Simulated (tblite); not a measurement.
# CH3BrMg (SMILES [CH3][Mg][Br]): GFN1-xTB

What is the electronic atomisation energy of CH3BrMg at GFN1-xTB? The job is set up through a Python script.

The calculation is run with tblite 0.8.0.

15 further runs of the same task are left out: 15 set aside as unsound or not needed.

## 1. Starting point

The species is CH3BrMg (6 atoms), meant as a singlet with charge 0. SMILES: `[CH3][Mg][Br]`. Geometry: relaxed at PBE0-D4/def2-TZVP.

Bond lengths: C1–Mg2 2.067 Å, Mg2–Br3 2.345 Å, C1–H4 1.094 Å, C1–H5 1.094 Å, C1–H6 1.094 Å. Angles: C1–Mg2–Br3 180.0°, Mg2–C1–H4 111.4°, Mg2–C1–H5 111.4°, Mg2–C1–H6 111.4°, H4–C1–H5 107.5°, H4–C1–H6 107.5°, H5–C1–H6 107.5°.

## 2. Energy and gradient at GFN1-xTB

File start.xyz:

```xyz
6
start geometry
C     -0.585100     0.487000    -0.428300
Mg     0.805100    -0.681600     0.559300
Br     2.382500    -2.007200     1.679800
H     -1.483300    -0.085400    -0.676800
H     -0.180100     0.884800    -1.363200
H     -0.897100     1.338500     0.183000
```

File xtb_job.py:

```python
import json
import numpy as np
from tblite.interface import Calculator
from tblite.interface import symbols_to_numbers

symbols = list(map(str, np.loadtxt("start.xyz", skiprows=2, usecols=0, dtype=str, ndmin=1)))
numbers = np.array(symbols_to_numbers(symbols))
positions = np.loadtxt("start.xyz", skiprows=2, usecols=(1, 2, 3), ndmin=2) / 0.52917721

calculator = Calculator("GFN1-xTB", numbers, positions, charge=0, uhf=0)
calculator.set("verbosity", 0)
calculator.set("accuracy", 0.1)
calculator.add("spin-polarization", 1.0)
wfn = calculator.singlepoint()

print(f"Energy: {wfn.get('energy') * 2625.4996:.8f} kJ/mol")
eps = np.atleast_2d(wfn.get("orbital-energies")) * 27.211386
occ = np.atleast_2d(wfn.get("orbital-occupations"))
filled = occ.sum(axis=0) if eps.shape[0] == 1 else occ[0]
homo = np.nonzero(filled > 0.5)[0].max()
print(f"HOMO {eps[0, homo]:.4f} eV")
if homo + 1 < eps.shape[1]:
    print(f"LUMO {eps[0, homo + 1]:.4f} eV, gap {eps[0, homo + 1] - eps[0, homo]:.4f} eV")
mu = wfn.get("dipole") * 2.541746
print(f"dipole: {np.linalg.norm(mu):.4f} D, components " + " ".join(f"{c:.4f}" for c in mu))
q = wfn.get("charges")
g = wfn.get("gradient")
print("atom     charge      dE/dx        dE/dy        dE/dz   (Eh/bohr)")
for i, s in enumerate(symbols):
    print(f"{s:<2}{i + 1:<3} {q[i]:9.4f} {g[i, 0]:12.7f} {g[i, 1]:12.7f} {g[i, 2]:12.7f}")
print(f"gradient norm {np.linalg.norm(g):.6f} Eh/bohr")
out = {k: np.asarray(wfn.get(k)).tolist() for k in ("energy", "gradient", "charges", "dipole", "orbital-energies", "orbital-occupations")}
out.update(symbols=symbols, positions=(positions * 0.529177210903).tolist())
json.dump(out, open("results.json", "w"))
```

Run with:

```sh
$ python xtb_job.py
```

Standard output:

```text
Energy: -21885.29774524 kJ/mol
HOMO -10.8298 eV
LUMO -7.0762 eV, gap 3.7536 eV
dipole: 2.5055 D, components -1.6852 1.4160 -1.1969
atom     charge      dE/dx        dE/dy        dE/dz   (Eh/bohr)
C 1     -0.2648    0.0029636   -0.0025049    0.0021596
Mg2      0.3279    0.0046289   -0.0038909    0.0032886
Br3     -0.1952   -0.0034324    0.0028848   -0.0024382
H 4      0.0440   -0.0022175    0.0001293   -0.0010616
H 5      0.0440   -0.0004959    0.0014106   -0.0019966
H 6      0.0440   -0.0014466    0.0019710    0.0000482
gradient norm 0.010555 Eh/bohr
```

Run time: 0.35 s. Hardware: 1 thread of Intel Xeon at 2.70GHz, shared host.

## 3. The Br atom: a single-point energy at GFN1-xTB

File script.py:

```python
# GFN1-xTB single point
import json
import numpy as np
from tblite.interface import Calculator

symbols = ["Br"]
numbers = np.array([35])
positions = np.array([
    [0.000000, 0.000000, 0.000000],
]) / 0.5291772

tb = Calculator("GFN1-xTB", numbers, positions, charge=0, uhf=1)
tb.set("verbosity", 0)
tb.set("accuracy", 0.1)
tb.add("spin-polarization", 1.0)
wfn = tb.singlepoint()

print(f"Total energy: {wfn.get('energy') * 2625.4996:.8f} kJ/mol")
eps = np.atleast_2d(wfn.get("orbital-energies")) * 27.211386
occ = np.atleast_2d(wfn.get("orbital-occupations"))
filled = occ.sum(axis=0) if eps.shape[0] == 1 else occ[0]
homo = np.nonzero(filled > 0.5)[0].max()
print(f"HOMO {eps[0, homo]:.4f} eV")
if homo + 1 < eps.shape[1]:
    print(f"LUMO {eps[0, homo + 1]:.4f} eV, gap {eps[0, homo + 1] - eps[0, homo]:.4f} eV")
mu = wfn.get("dipole") * 2.541746
print(f"dipole: {np.linalg.norm(mu):.4f} D, components " + " ".join(f"{c:.4f}" for c in mu))
q = wfn.get("charges")
print("Charges:", " ".join(f"{s}{i + 1}={c:+.4f}" for i, (s, c) in enumerate(zip(symbols, q))))
out = {k: np.asarray(wfn.get(k)).tolist() for k in ("energy", "gradient", "charges", "dipole", "orbital-energies", "orbital-occupations")}
out.update(symbols=symbols, positions=(positions * 0.529177210903).tolist())
json.dump(out, open("results.json", "w"))
```

Run the same way, it converges to -3.82488 Eh (log not shown).

## 4. The C atom: the energy at GFN1-xTB

File start.xyz:

```xyz
1

C      0.000000     0.000000     0.000000
```

File calc.py:

```python
import json
import numpy as np
from tblite.interface import Calculator
from tblite.interface import symbols_to_numbers

symbols = list(map(str, np.loadtxt("start.xyz", skiprows=2, usecols=0, dtype=str, ndmin=1)))
numbers = np.array(symbols_to_numbers(symbols))
positions = np.loadtxt("start.xyz", skiprows=2, usecols=(1, 2, 3), ndmin=2) / 0.529177210903

tb = Calculator("GFN1-xTB", numbers, positions, charge=0, uhf=2)
tb.set("accuracy", 0.1)
tb.add("spin-polarization", 1.0)
res = tb.singlepoint()

print(f"E(total): {res.get('energy') * 627.5095:.8f} kcal/mol")
eps = np.atleast_2d(res.get("orbital-energies")) * 27.211386
occ = np.atleast_2d(res.get("orbital-occupations"))
filled = occ.sum(axis=0) if eps.shape[0] == 1 else occ[0]
homo = np.nonzero(filled > 0.5)[0].max()
print(f"HOMO {eps[0, homo]:.4f} eV")
if homo + 1 < eps.shape[1]:
    print(f"LUMO {eps[0, homo + 1]:.4f} eV, gap {eps[0, homo + 1] - eps[0, homo]:.4f} eV")
mu = res.get("dipole") * 2.541746
print(f"|mu|: {np.linalg.norm(mu):.4f} D, components " + " ".join(f"{c:.4f}" for c in mu))
q = res.get("charges")
print("Charges:", " ".join(f"{s}{i + 1}={c:+.4f}" for i, (s, c) in enumerate(zip(symbols, q))))
out = {k: np.asarray(res.get(k)).tolist() for k in ("energy", "gradient", "charges", "dipole", "orbital-energies", "orbital-occupations")}
out.update(symbols=symbols, positions=(positions * 0.529177210903).tolist())
json.dump(out, open("results.json", "w"))
```

Run the same way, it converges to -1.78467 Eh (log not shown).

## 5. The H atom: a single-point energy at GFN1-xTB

File xtb_job.py:

```python
import json
import numpy as np
from tblite.interface import Calculator

symbols = ["H"]
numbers = np.array([1])
positions = np.array([  # bohr
    [0.000000, 0.000000, 0.000000],
])

calc = Calculator("GFN1-xTB", numbers, positions, charge=0, uhf=1)
calc.set("verbosity", 0)
calc.set("accuracy", 0.1)
calc.add("spin-polarization", 1.0)
result = calc.singlepoint()

print(f"Energy: {result.get('energy') * 27.211386:.8f} eV")
eps = np.atleast_2d(result.get("orbital-energies")) * 27.211386
occ = np.atleast_2d(result.get("orbital-occupations"))
filled = occ.sum(axis=0) if eps.shape[0] == 1 else occ[0]
homo = np.nonzero(filled > 0.5)[0].max()
print("  MO   occupation   energy/eV")
for i in range(max(0, homo - 4), min(eps.shape[1], homo + 5)):
    print(f"{i + 1:4d} {filled[i]:10.4f} {eps[0, i]:12.4f}")
mu = result.get("dipole") * 2.541746
print(f"|mu|: {np.linalg.norm(mu):.4f} D, components " + " ".join(f"{c:.4f}" for c in mu))
q = result.get("charges")
print("Charges:", " ".join(f"{s}{i + 1}={c:+.4f}" for i, (s, c) in enumerate(zip(symbols, q))))
out = {k: np.asarray(result.get(k)).tolist() for k in ("energy", "gradient", "charges", "dipole", "orbital-energies", "orbital-occupations")}
out.update(symbols=symbols, positions=(positions * 0.529177210903).tolist())
json.dump(out, open("results.json", "w"))
```

Run the same way, it converges to -0.43724 Eh (log not shown).

## 6. The Mg atom: the energy at GFN1-xTB

File script.py:

```python
import json
import numpy as np
from tblite.interface import Calculator
from tblite.interface import symbols_to_numbers

geometry = """
Mg     0.000000     0.000000     0.000000
"""
lines = [l.split() for l in geometry.strip().splitlines()]
symbols = [l[0] for l in lines]
numbers = np.array(symbols_to_numbers(symbols))
positions = np.array([l[1:4] for l in lines], float) / 0.529177210903

xtb = Calculator("GFN1-xTB", numbers, positions, charge=0, uhf=0)
xtb.set("verbosity", 0)
xtb.set("accuracy", 0.1)
xtb.add("spin-polarization", 1.0)
res = xtb.singlepoint()

print(f"total energy: {res.get('energy'):.8f} Eh")
eps = np.atleast_2d(res.get("orbital-energies")) * 27.211386
occ = np.atleast_2d(res.get("orbital-occupations"))
filled = occ.sum(axis=0) if eps.shape[0] == 1 else occ[0]
homo = np.nonzero(filled > 0.5)[0].max()
print(f"HOMO {eps[0, homo]:.4f} eV")
if homo + 1 < eps.shape[1]:
    print(f"LUMO {eps[0, homo + 1]:.4f} eV, gap {eps[0, homo + 1] - eps[0, homo]:.4f} eV")
mu = res.get("dipole") * 2.541746
print(f"Dipole moment: {np.linalg.norm(mu):.4f} D, components " + " ".join(f"{c:.4f}" for c in mu))
q = res.get("charges")
print("Charges:", " ".join(f"{s}{i + 1}={c:+.4f}" for i, (s, c) in enumerate(zip(symbols, q))))
out = {k: np.asarray(res.get(k)).tolist() for k in ("energy", "gradient", "charges", "dipole", "orbital-energies", "orbital-occupations")}
out.update(symbols=symbols, positions=(positions * 0.529177210903).tolist())
json.dump(out, open("results.json", "w"))
```

Run the same way, it converges to -0.73285 Eh (log not shown).

## 7. Summary of results

Level: GFN1-xTB.

| quantity | value |
| --- | --- |
| molecule: total energy | -8.33567 Eh |
| molecule: dipole moment | 2.51 D |
| molecule: HOMO energy | -10.83 eV |
| molecule: LUMO energy | -7.08 eV |
| molecule: HOMO–LUMO gap | 3.75 eV |
| molecule: largest force on an atom | 0.354 eV/Å |
| Br atom: total energy | -3.82488 Eh |
| Br atom: dipole moment | 0.00 D |
| Br atom: HOMO energy (as the program lists it) | -13.19 eV |
| Br atom: LUMO energy (as the program lists it) | -3.67 eV |
| Br atom: largest force on an atom | 0.000 eV/Å |
| C atom: total energy | -1.78467 Eh |
| C atom: dipole moment | 0.00 D |
| C atom: HOMO energy (as the program lists it) | -11.29 eV |
| C atom: largest force on an atom | 0.000 eV/Å |
| H atom: total energy | -0.43724 Eh |
| H atom: dipole moment | 0.00 D |
| H atom: HOMO energy (as the program lists it) | -12.87 eV |
| H atom: largest force on an atom | 0.000 eV/Å |
| Mg atom: total energy | -0.73285 Eh |
| Mg atom: dipole moment | 0.00 D |
| Mg atom: HOMO energy | -9.97 eV |
| Mg atom: LUMO energy | -2.90 eV |
| Mg atom: HOMO–LUMO gap | 7.07 eV |
| Mg atom: largest force on an atom | 0.000 eV/Å |
| electronic atomisation energy | 18.546 eV |

What this shows: Taking the molecule apart into free atoms costs 18.55 eV (1789 kJ/mol), before zero-point energy and without spin-orbit coupling. The largest force (molecule) is 0.35 eV/Å: the shape isn't a stationary point for this species at this level. Tight-binding and semi-empirical models aren't fitted to free atoms, so this value can be far from the true one.
